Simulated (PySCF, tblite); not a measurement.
# C₄H₉NO: Lewis adducts

Wanted: Lewis adducts for C₄H₉NO (`CCCC(N)=O`).

Programs: tblite 0.8.0 and PySCF 2.14.0, with routines of our own; each step states its level. All values are computed. Atoms count from 0.

## 1. The system as given

15 atoms, charge 0, multiplicity 1; geometry from: start built from the parent or by distance geometry.

## 2. Relaxing the molecule with GFN2-xTB

Job settings and geometry (Å):

```
{"job": {"kind": "relax", "xc": "GFN2-xTB", "basis": "xTB"}, "charge": 0, "multiplicity": 1}
C     -2.190500    -0.397000    -0.327100
C     -0.753100    -0.428700    -0.749200
C      0.172300     0.161700     0.351900
C      1.614800     0.145100    -0.060200
N      2.453100     0.655300     0.909600
O      2.043800    -0.330500    -1.095300
H     -2.536800     0.646400    -0.174000
H     -2.819300    -0.821500    -1.101100
H     -2.367500    -0.959500     0.601000
H     -0.460600    -1.480700    -0.907400
H     -0.617600     0.098300    -1.678600
H     -0.134100     1.207900     0.523500
H      0.024300    -0.377600     1.306500
H      2.130500     1.172000     1.691900
H      3.432000     0.724900     0.664600
```

Command:

```bash
OMP_NUM_THREADS=1 python redox_run.py task.json out
```

The driver reads the jobs from task.json and runs them one after another.

Output:

```text
step      E/eV     max force
  0    -548.16066    1.413
  1    -548.21749    0.763
  2    -548.22688    0.453
  3    -548.23145    0.334
  4    -548.23435    0.095
  5    -548.23554    0.102
  6    -548.23644    0.098
  7    -548.23756    0.083
  8    -548.23814    0.057
  9    -548.23858    0.064
 10    -548.23899    0.072
 11    -548.23940    0.057
 12    -548.23972    0.044
 13    -548.23999    0.046
 14    -548.24026    0.042
 15    -548.24051    0.048
 16    -548.24069    0.035
 17    -548.24080    0.022
 18    -548.24087    0.018
 19    -548.24091    0.020
 20    -548.24095    0.019
 21    -548.24099    0.018
 22    -548.24103    0.016
 23    -548.24107    0.014
 24    -548.24110    0.014
 25    -548.24112    0.009
```

Step by step:

| step | energy from step 0 (eV) | largest force (eV/Å) |
| --- | --- | --- |
| 0 | 0.0000 | 1.4127 |
| 1 | -0.0568 | 0.7628 |
| 2 | -0.0662 | 0.4531 |
| 3 | -0.0708 | 0.3335 |
| 4 | -0.0737 | 0.0946 |
| 5 | -0.0749 | 0.1015 |
| 6 | -0.0758 | 0.0978 |
| 7 | -0.0769 | 0.0833 |
| 8 | -0.0775 | 0.0573 |
| 9 | -0.0779 | 0.0636 |
| 10 | -0.0783 | 0.0719 |
| 11 | -0.0787 | 0.0567 |
| 12 | -0.0791 | 0.0439 |
| 13 | -0.0793 | 0.0462 |
| 14 | -0.0796 | 0.0421 |
| 15 | -0.0798 | 0.0481 |
| 16 | -0.0800 | 0.0348 |
| 17 | -0.0801 | 0.0220 |
| 18 | -0.0802 | 0.0185 |
| 19 | -0.0802 | 0.0205 |
| 20 | -0.0803 | 0.0191 |
| 21 | -0.0803 | 0.0175 |
| 22 | -0.0804 | 0.0164 |
| 23 | -0.0804 | 0.0142 |
| 24 | -0.0804 | 0.0136 |
| 25 | -0.0805 | 0.0095 |

Close pairs (by a distance rule), those that changed most:

| bond | before (Å) | after (Å) | change (Å) |
| --- | --- | --- | --- |
| C1–C2 | 1.555 | 1.526 | -0.029 |
| C0–C1 | 1.498 | 1.523 | +0.024 |
| C3–N4 | 1.380 | 1.357 | -0.022 |
| C0–H6 | 1.110 | 1.088 | -0.022 |
| C2–C3 | 1.500 | 1.519 | +0.019 |
| C1–H10 | 1.077 | 1.091 | +0.014 |
| C2–H12 | 1.106 | 1.093 | -0.013 |
| C1–H9 | 1.103 | 1.091 | -0.012 |

The next job starts from the end point, and lists it.

## 3. Vibrational analysis with GFN2-xTB

Job settings and geometry (Å):

```
{"job": {"kind": "ir", "xc": "GFN2-xTB", "basis": "xTB"}, "charge": 0, "multiplicity": 1}
C     -2.210351    -0.392098    -0.325299
C     -0.742572    -0.435802    -0.727603
C      0.155004     0.175248     0.344066
C      1.619801     0.135399    -0.057878
N      2.446243     0.706606     0.855036
O      2.036155    -0.350757    -1.082586
H     -2.535087     0.634459    -0.166830
H     -2.828720    -0.830124    -1.104495
H     -2.374363    -0.948465     0.595710
H     -0.434229    -1.467980    -0.899544
H     -0.594842     0.107343    -1.662305
H     -0.128493     1.215610     0.524305
H      0.041196    -0.370819     1.284349
H      2.105652     1.115592     1.706005
H      3.435780     0.721767     0.673244
```

Output:

```text
mode    cm-1     km/mol
  1      32.4      1.18
  2      82.0      0.59
  3     167.9      9.09
  4     231.7      0.41
  5     266.0    230.74
  6     341.7      1.76
  7     417.8      1.49
  8     497.2     11.74
  9     587.2     12.25
 10     593.9     20.67
 11     780.1     19.86
 12     864.6      2.40
 13     889.4      2.42
 14     967.6      3.41
 15    1034.3     19.48
 16    1071.7      5.60
 17    1094.5      3.22
 18    1139.4      2.71
 19    1217.7      0.51
 20    1233.9     88.47
 21    1271.5      0.33
 22    1298.0    111.91
 23    1358.6     28.20
 24    1416.5      1.70
 25    1450.3     13.51
 26    1457.1    107.02
 27    1495.7      0.77
 28    1505.7      3.08
 29    1506.9      1.57
 30    1772.1    483.31
 31    2951.8     24.52
 32    2965.1     20.17
 33    2992.1     24.00
 34    3005.8     15.60
 35    3025.6     66.96
 36    3030.4     50.66
 37    3045.2     36.18
 38    3473.4      8.22
 39    3548.9      3.90
ZPE 335.442  H(298)-E 358.225  G(298)-E 253.018 kJ/mol  S 352.87 J/(mol K)
```

Which atoms move in the most intense modes:

| cm⁻¹ | km/mol | atoms |
| --- | --- | --- |
| 266 | 230.7 | H13 63 %, N4 18 %, H14 17 % |
| 1234 | 88.5 | C3 24 %, H11 18 %, H12 18 % |
| 1298 | 111.9 | C3 31 %, H10 10 % |
| 1457 | 107.0 | H13 37 %, H14 30 %, N4 18 % |
| 1772 | 483.3 | C3 64 %, O5 33 % |
| 3026 | 67.0 | H8 57 %, H6 29 % |
| 3030 | 50.7 | H6 58 %, H8 30 % |
| 3045 | 36.2 | H7 91 % |

## 4. Optimising the geometry at PBE0-D3(BJ)/ma-def2-SVP

The job, as its differences from that of step 3:

```diff
@@ -1,2 +1,2 @@
-{"job": {"kind": "ir", "xc": "GFN2-xTB", "basis": "xTB"}, "charge": 0, "multiplicity": 1}
+{"job": {"xc": "PBE0", "basis": "ma-def2-SVP", "d3": "d3bj", "grid": 1, "kind": "geom"}, "charge": 0, "multiplicity": 1}
 C     -2.210351    -0.392098    -0.325299
```

Output:

```text
step   0  E = -287.32349863  max force = 0.018276
step   1  E = -287.32481291  max force = 0.003051
step   2  E = -287.32484109  max force = 0.000135
step   3  E = -287.32484239  max force = 0.000284
optimisation converged
```

It took 28 s on 1 thread of Arm Neoverse V2, shared host.

Step by step:

| step | energy from step 0 (eV) | largest force component (eV/Å) |
| --- | --- | --- |
| 0 | 0.0000 | 0.9398 |
| 1 | -0.0358 | 0.1569 |
| 2 | -0.0365 | 0.0069 |
| 3 | -0.0366 | 0.0146 |

Close pairs (by a distance rule), those that changed most:

| bond | before (Å) | after (Å) | change (Å) |
| --- | --- | --- | --- |
| C0–H6 | 1.088 | 1.102 | +0.014 |
| C0–H8 | 1.088 | 1.102 | +0.014 |
| C0–H7 | 1.087 | 1.100 | +0.013 |
| C2–H12 | 1.093 | 1.105 | +0.012 |
| C2–H11 | 1.093 | 1.105 | +0.012 |
| C1–H9 | 1.091 | 1.101 | +0.010 |
| C1–H10 | 1.091 | 1.101 | +0.010 |
| C1–C2 | 1.526 | 1.519 | -0.007 |

The end geometry stands in the next job.

| at the end point | value |
| --- | --- |
| point group (found at 0.08 Å tolerance) | Cs |
| rotational constants (GHz, main isotopes) | 8.813, 1.840, 1.566 |
| dipole moment (D) | 3.76 |

## 5. Harmonic vibrations (C4H9NO): PBE0-D3(BJ)/ma-def2-SVP

Job settings and geometry (Å):

```
{"job": {"xc": "PBE0", "basis": "ma-def2-SVP", "d3": "d3bj", "grid": 2, "kind": "hessian"}, "charge": 0, "multiplicity": 1}
C     -2.207953    -0.420261    -0.358426
C     -0.735719    -0.438660    -0.737932
C      0.151926     0.174625     0.330754
C      1.627530     0.165015    -0.029494
N      2.448941     0.727536     0.901455
O      2.056701    -0.306776    -1.063537
H     -2.571309     0.607618    -0.196018
H     -2.830358    -0.868566    -1.147312
H     -2.394203    -0.985262     0.569493
H     -0.401739    -1.470292    -0.930501
H     -0.577269     0.099001    -1.686019
H     -0.149618     1.218360     0.531998
H      0.028161    -0.360720     1.289444
H      2.101851     1.125492     1.761530
H      3.443237     0.747312     0.717411
```

Output:

```text
coarse grid: 12072 points
cycle   1  E = -287.1374078869  dE =  6.689e-01  |g| = 8.114e-01  |ddm| = 4.498e+00
cycle   2  E = -286.6531110371  dE =  4.843e-01  |g| = 1.736e+00  |ddm| = 6.473e+00
cycle   3  E = -287.2735643432  dE = -6.205e-01  |g| = 1.959e-01  |ddm| = 5.493e+00
cycle   4  E = -287.2814019880  dE = -7.838e-03  |g| = 7.288e-02  |ddm| = 2.732e-01
cycle   5  E = -287.2825247464  dE = -1.123e-03  |g| = 1.431e-02  |ddm| = 9.224e-02
cycle   6  E = -287.2825691147  dE = -4.437e-05  |g| = 4.477e-03  |ddm| = 2.005e-02
cycle   7  E = -287.2825735830  dE = -4.468e-06  |g| = 9.417e-04  |ddm| = 7.797e-03
final grid: 115384 points
cycle   8  E = -287.3248628939  dE = -1.323e-05  |g| = 1.291e-02  |ddm| = 5.681e-02
cycle   9  E = -287.3247792817  dE =  8.361e-05  |g| = 2.422e-02  |ddm| = 4.369e-02
cycle  10  E = -287.3248969925  dE = -1.177e-04  |g| = 2.541e-03  |ddm| = 3.285e-02
cycle  11  E = -287.3248984923  dE = -1.500e-06  |g| = 1.274e-04  |ddm| = 3.522e-03
cycle  12  E = -287.3248984958  dE = -3.481e-09  |g| = 7.074e-05  |ddm| = 3.924e-04
cycle  13  E = -287.3248984970  dE = -1.219e-09  |g| = 1.555e-05  |ddm| = 1.406e-04
cycle  14  E = -287.3248984970  dE = -5.866e-11  |g| = 2.566e-06  |ddm| = 3.553e-05
converged SCF energy = -287.3248984970

mode    cm-1
  1     -36.8
  2      97.1
  3     179.8
  4     236.8
  5     249.4
  6     347.7
  7     438.8
  8     504.1
  9     626.8
 10     629.2
 11     750.4
 12     852.4
 13     884.5
 14     945.4
 15    1065.8
 16    1092.6
 17    1103.6
 18    1146.1
 19    1235.2
 20    1250.0
 21    1313.1
 22    1352.6
 23    1400.2
 24    1427.7
 25    1441.4
 26    1462.3
 27    1471.7
 28    1481.0
 29    1601.3
 30    1829.2
 31    3043.5
 32    3047.5
 33    3082.5
 34    3091.1
 35    3123.0
 36    3144.0
 37    3149.0
 38    3633.9
 39    3776.8
ZPE 344.194  H(298)-E 366.678  G(298)-E 262.087 kJ/mol  S 350.80 J/(mol K)
```

Run time: 8.4 min. Hardware: 1 thread of Arm Neoverse V2, shared host; peak memory 2.2 GiB.

Zero-point energy 344.19 kJ/mol (xTB gave 335.44). The log holds an imaginary mode, so this geometry is no minimum and the value is not that of one.

## 6. Single point (C4H9NO): wB97X-D3(BJ)/ma-def2-TZVP

Geometry: PBE0-D3(BJ)/ma-def2-SVP.

The job, as its differences from that of step 5:

```diff
@@ -1,2 +1,2 @@
-{"job": {"xc": "PBE0", "basis": "ma-def2-SVP", "d3": "d3bj", "grid": 2, "kind": "hessian"}, "charge": 0, "multiplicity": 1}
+{"job": {"kind": "sp", "xc": "wB97X", "basis": "ma-def2-TZVP", "d3": "d3bj", "grid": 2}, "charge": 0, "multiplicity": 1}
 C     -2.207953    -0.420261    -0.358426
```

Output:

```text
coarse grid: 12072 points
cycle   1  E = -287.9372554197  dE =  9.437e-01  |g| = 8.646e-01  |ddm| = 2.729e+00
cycle   2  E = -287.8146322525  dE =  1.226e-01  |g| = 1.261e+00  |ddm| = 1.973e+00
cycle   3  E = -288.0912330845  dE = -2.766e-01  |g| = 7.479e-02  |ddm| = 1.218e+00
cycle   4  E = -288.0922474321  dE = -1.014e-03  |g| = 4.405e-02  |ddm| = 9.410e-02
cycle   5  E = -288.0926488439  dE = -4.014e-04  |g| = 7.911e-03  |ddm| = 4.433e-02
cycle   6  E = -288.0926737042  dE = -2.486e-05  |g| = 3.213e-03  |ddm| = 1.819e-02
cycle   7  E = -288.0926783464  dE = -4.642e-06  |g| = 1.150e-03  |ddm| = 8.625e-03
final grid: 115384 points
cycle   8  E = -288.0777355976  dE = -5.538e-05  |g| = 5.509e-03  |ddm| = 7.301e-02
cycle   9  E = -288.0777338575  dE =  1.740e-06  |g| = 6.725e-03  |ddm| = 9.284e-03
cycle  10  E = -288.0777414283  dE = -7.571e-06  |g| = 6.087e-04  |ddm| = 4.576e-03
cycle  11  E = -288.0777415150  dE = -8.674e-08  |g| = 2.875e-04  |ddm| = 8.478e-04
cycle  12  E = -288.0777415399  dE = -2.484e-08  |g| = 5.246e-05  |ddm| = 4.727e-04
cycle  13  E = -288.0777415419  dE = -2.026e-09  |g| = 1.870e-05  |ddm| = 2.281e-04
converged SCF energy = -288.0777415419
```

Wall time 17 s (1 thread of Arm Neoverse V2, shared host); peak memory 1.1 GiB.

## 7. Relaxing the molecule with GFN2-xTB

This step treats C4H10NO−, `CCC[C@@H](N)[O-]`.

Job settings and geometry (Å):

```
{"job": {"kind": "relax", "xc": "GFN2-xTB", "basis": "xTB"}, "charge": -1, "multiplicity": 1}
C     -2.191700    -0.426400    -0.363700
C     -0.746400    -0.430000    -0.760900
C      0.169400     0.167000     0.333900
C      1.625000     0.179600    -0.050100
N      2.445700     0.723700     0.912800
O      2.045700    -0.308500    -1.072300
H     -2.570900     0.613400    -0.207000
H     -2.818900    -0.859600    -1.142300
H     -2.385200    -0.992100     0.568300
H     -0.411100    -1.473000    -0.925200
H     -0.584200     0.095000    -1.692900
H     -0.158100     1.211600     0.531900
H      0.017000    -0.358400     1.306000
H      2.109300     1.123600     1.752700
H      3.435800     0.764200     0.717900
H      1.528200     1.157300    -0.483900
```

Output:

```text
step      E/eV     max force
  0    -562.57303   10.727
  1    -564.43558    4.671
  2    -565.15366    2.616
  3    -565.68831    1.520
  4    -565.78716    1.174
  5    -565.93906    0.554
  6    -565.95596    0.441
  7    -565.98083    0.383
  8    -566.00310    0.428
  9    -566.02810    0.502
 10    -566.03909    0.313
 11    -566.04491    0.225
 12    -566.04805    0.178
 13    -566.05082    0.152
 14    -566.05357    0.134
 15    -566.05647    0.193
 16    -566.05983    0.208
 17    -566.06332    0.153
 18    -566.06655    0.146
 19    -566.06971    0.133
 20    -566.07280    0.190
 21    -566.07568    0.199
 22    -566.07863    0.144
 23    -566.08163    0.134
 24    -566.08466    0.169
 25    -566.08792    0.183
 26    -566.09170    0.180
 27    -566.09467    0.220
 28    -566.09943    0.207
 29    -566.10418    0.173
 30    -566.10950    0.223
 31    -566.11346    0.173
 32    -566.11749    0.328
 33    -566.12130    0.178
 34    -566.12378    0.115
 35    -566.12678    0.160
 36    -566.12872    0.157
 37    -566.13196    0.210
 38    -566.13392    0.151
 39    -566.13584    0.166
 40    -566.13764    0.148
 41    -566.14027    0.153
 42    -566.14191    0.164
 43    -566.14429    0.151
 44    -566.14660    0.138
 45    -566.14320    0.568
 46    -566.14993    0.116
 47    -566.15148    0.112
 48    -566.15098    0.522
 49    -566.15554    0.098
 50    -566.15706    0.112
 51    -566.15167    0.766
 52    -566.16185    0.113
 53    -566.16387    0.118
 54    -566.16464    0.529
 55    -566.16860    0.130
 56    -566.17019    0.139
 57    -566.17002    0.671
 58    -566.17673    0.094
 59    -566.17948    0.101
 60    -566.16937    0.962
 61    -566.18458    0.082
 62    -566.18741    0.112
 63    -566.17641    1.012
 64    -566.19235    0.115
 65    -566.19525    0.153
 66    -566.18277    0.995
 67    -566.20083    0.153
 68    -566.20379    0.161
 69    -566.19803    0.901
 70    -566.20997    0.189
 71    -566.21230    0.172
 72    -566.21522    0.437
 73    -566.21826    0.202
 74    -566.22028    0.098
 75    -566.22527    0.114
 76    -566.22777    0.117
 77    -566.23044    0.129
 78    -566.23310    0.148
 79    -566.23697    0.178
 80    -566.24069    0.194
 81    -566.24509    0.171
 82    -566.24734    0.166
 83    -566.25207    0.150
 84    -566.25603    0.158
 85    -566.26184    0.179
 86    -566.26644    0.171
 87    -566.26440    0.622
 88    -566.27309    0.205
 89    -566.27585    0.151
 90    -566.27968    0.089
 91    -566.28184    0.094
 92    -566.28306    0.096
 93    -566.28484    0.078
 94    -566.28619    0.070
 95    -566.28713    0.060
 96    -566.28775    0.051
 97    -566.28835    0.055
 98    -566.28912    0.063
 99    -566.29015    0.071
100    -566.29129    0.080
101    -566.29231    0.074
102    -566.29303    0.074
103    -566.29355    0.070
104    -566.29408    0.057
105    -566.29461    0.079
106    -566.29505    0.084
107    -566.29535    0.070
108    -566.29556    0.056
109    -566.29573    0.044
110    -566.29594    0.046
111    -566.29622    0.046
112    -566.29661    0.050
113    -566.29711    0.046
114    -566.29761    0.041
115    -566.29800    0.039
116    -566.29832    0.034
117    -566.29870    0.048
118    -566.29915    0.053
119    -566.29957    0.043
120    -566.29985    0.039
121    -566.30000    0.032
122    -566.30011    0.023
123    -566.30020    0.016
124    -566.30025    0.014
125    -566.30029    0.019
126    -566.30033    0.012
127    -566.30036    0.011
128    -566.30038    0.010
```

Step by step: (not every step is listed)

| step | energy from step 0 (eV) | largest force (eV/Å) |
| --- | --- | --- |
| 0 | 0.0000 | 10.7268 |
| 1 | -1.8625 | 4.6706 |
| 2 | -2.5806 | 2.6164 |
| 3 | -3.1153 | 1.5197 |
| 4 | -3.2141 | 1.1745 |
| 5 | -3.3660 | 0.5537 |
| 6 | -3.3829 | 0.4407 |
| 7 | -3.4078 | 0.3828 |
| 8 | -3.4301 | 0.4281 |
| 19 | -3.4967 | 0.1329 |
| 30 | -3.5365 | 0.2230 |
| 41 | -3.5672 | 0.1531 |
| 52 | -3.5888 | 0.1132 |
| 63 | -3.6034 | 1.0122 |
| 74 | -3.6472 | 0.0975 |
| 85 | -3.6888 | 0.1795 |
| 96 | -3.7147 | 0.0514 |
| 107 | -3.7223 | 0.0699 |
| 118 | -3.7261 | 0.0526 |
| 123 | -3.7272 | 0.0156 |
| 124 | -3.7272 | 0.0138 |
| 125 | -3.7273 | 0.0193 |
| 126 | -3.7273 | 0.0122 |
| 127 | -3.7273 | 0.0111 |
| 128 | -3.7274 | 0.0100 |

Close pairs (by a distance rule), those that changed most:

| bond | before (Å) | after (Å) | change (Å) |
| --- | --- | --- | --- |
| C3–N4 | 1.377 | 1.537 | +0.160 |
| C3–O5 | 1.208 | 1.287 | +0.079 |
| C3–H15 | 1.074 | 1.152 | +0.078 |
| C2–C3 | 1.505 | 1.576 | +0.071 |
| N4–H13 | 0.989 | 1.019 | +0.030 |
| C1–C2 | 1.547 | 1.519 | -0.028 |
| C0–C1 | 1.499 | 1.526 | +0.027 |
| C0–H6 | 1.118 | 1.090 | -0.027 |

The next job starts from the end point, and lists it.

## 8. Harmonic vibrations with GFN2-xTB

Job settings and geometry (Å):

```
{"job": {"kind": "ir", "xc": "GFN2-xTB", "basis": "xTB"}, "charge": -1, "multiplicity": 1}
C     -2.191592    -0.598859    -0.315560
C     -0.788388    -0.221906    -0.783020
C      0.129643     0.188991     0.355394
C      1.588475     0.436668    -0.188295
N      2.305106     1.089827     1.004756
O      2.179649    -0.590790    -0.689749
H     -2.661772     0.243408     0.192985
H     -2.824305    -0.887363    -1.156920
H     -2.149154    -1.433430     0.383032
H     -0.317678    -1.066530    -1.290463
H     -0.854687     0.599968    -1.502534
H     -0.234192     1.094982     0.848565
H      0.180578    -0.617393     1.092983
H      3.254386     1.267960     0.678453
H      2.406019     0.346741     1.696864
H      1.487487     1.335412    -0.901414
```

Output:

```text
mode    cm-1     km/mol
  1      73.2      3.56
  2      93.6      2.14
  3     163.8      5.78
  4     228.7      0.25
  5     245.7     44.39
  6     324.2      7.76
  7     378.6     11.26
  8     495.7      9.30
  9     539.2      8.30
 10     781.5     11.41
 11     806.9    234.28
 12     827.0     28.08
 13     897.1     11.75
 14     950.2      1.54
 15    1011.1      3.99
 16    1058.3      9.88
 17    1076.2      4.54
 18    1107.5     56.77
 19    1147.0     29.57
 20    1218.3      7.48
 21    1245.2     15.59
 22    1262.5     29.35
 23    1304.6    232.61
 24    1312.6    123.40
 25    1339.1      8.28
 26    1384.8    329.53
 27    1399.0      4.77
 28    1487.0      3.22
 29    1500.0      0.46
 30    1513.4      0.05
 31    1518.5      0.04
 32    1598.5     13.84
 33    2228.9    540.46
 34    2924.6     97.37
 35    2941.0     25.76
 36    2944.7    144.91
 37    2971.7     71.65
 38    2980.8     64.81
 39    2995.4    113.57
 40    3011.2     65.79
 41    3322.9     49.58
 42    3347.1     63.46
ZPE 358.626  H(298)-E 381.376  G(298)-E 276.264 kJ/mol  S 352.55 J/(mol K)
```

The strongest bands and the atoms that carry them (share of the mass-weighted mode):

| cm⁻¹ | km/mol | atoms |
| --- | --- | --- |
| 807 | 234.3 | C3 50 %, N4 33 % |
| 1305 | 232.6 | C3 25 %, H15 25 %, O5 21 %, H10 11 % |
| 1313 | 123.4 | H15 61 %, C3 14 % |
| 1385 | 329.5 | H15 62 %, C3 25 % |
| 2229 | 540.5 | H15 96 % |
| 2925 | 97.4 | H11 69 %, H12 16 % |
| 2945 | 144.9 | H10 49 %, H12 39 % |
| 2995 | 113.6 | H6 71 %, H9 13 % |

## 9. Optimising the geometry at PBE0-D3(BJ)/ma-def2-SVP

This step treats C₄H₁₀NO−, `CCC[C@@H](N)[O-]`.

The job, as its differences from that of step 8:

```diff
@@ -1,2 +1,2 @@
-{"job": {"kind": "ir", "xc": "GFN2-xTB", "basis": "xTB"}, "charge": -1, "multiplicity": 1}
+{"job": {"xc": "PBE0", "basis": "ma-def2-SVP", "d3": "d3bj", "grid": 1, "kind": "geom"}, "charge": -1, "multiplicity": 1}
 C     -2.191592    -0.598859    -0.315560
```

Output:

```text
step   0  E = -287.90008300  max force = 0.021127
step   1  E = -287.90270386  max force = 0.003741
step   2  E = -287.90280565  max force = 0.001516
step   3  E = -287.90280974  max force = 0.000591
step   4  E = -287.90280799  max force = 0.000379
optimisation converged
```

Run time: 41 s. Hardware: 1 thread of Arm Neoverse V2, shared host.

Along the way:

| step | energy from step 0 (eV) | largest force component (eV/Å) |
| --- | --- | --- |
| 0 | 0.0000 | 1.0864 |
| 1 | -0.0713 | 0.1924 |
| 2 | -0.0741 | 0.0780 |
| 3 | -0.0742 | 0.0304 |
| 4 | -0.0742 | 0.0195 |

Distances of close pairs at the start and the end, largest changes first:

| bond | before (Å) | after (Å) | change (Å) |
| --- | --- | --- | --- |
| C3–N4 | 1.537 | 1.508 | -0.030 |
| C3–O5 | 1.287 | 1.316 | +0.029 |
| C2–C3 | 1.576 | 1.552 | -0.024 |
| C2–H12 | 1.094 | 1.109 | +0.015 |
| C0–H8 | 1.089 | 1.104 | +0.014 |
| C0–H6 | 1.090 | 1.104 | +0.014 |
| C2–H11 | 1.094 | 1.107 | +0.013 |
| C0–H7 | 1.092 | 1.104 | +0.013 |

The next job starts from the end point, and lists it.

| at the end point | value |
| --- | --- |
| point group (found at 0.08 Å tolerance) | C1 |
| rotational constants (GHz, main isotopes) | 7.939, 1.775, 1.556 |

(Part 1 of 4 ends here.)
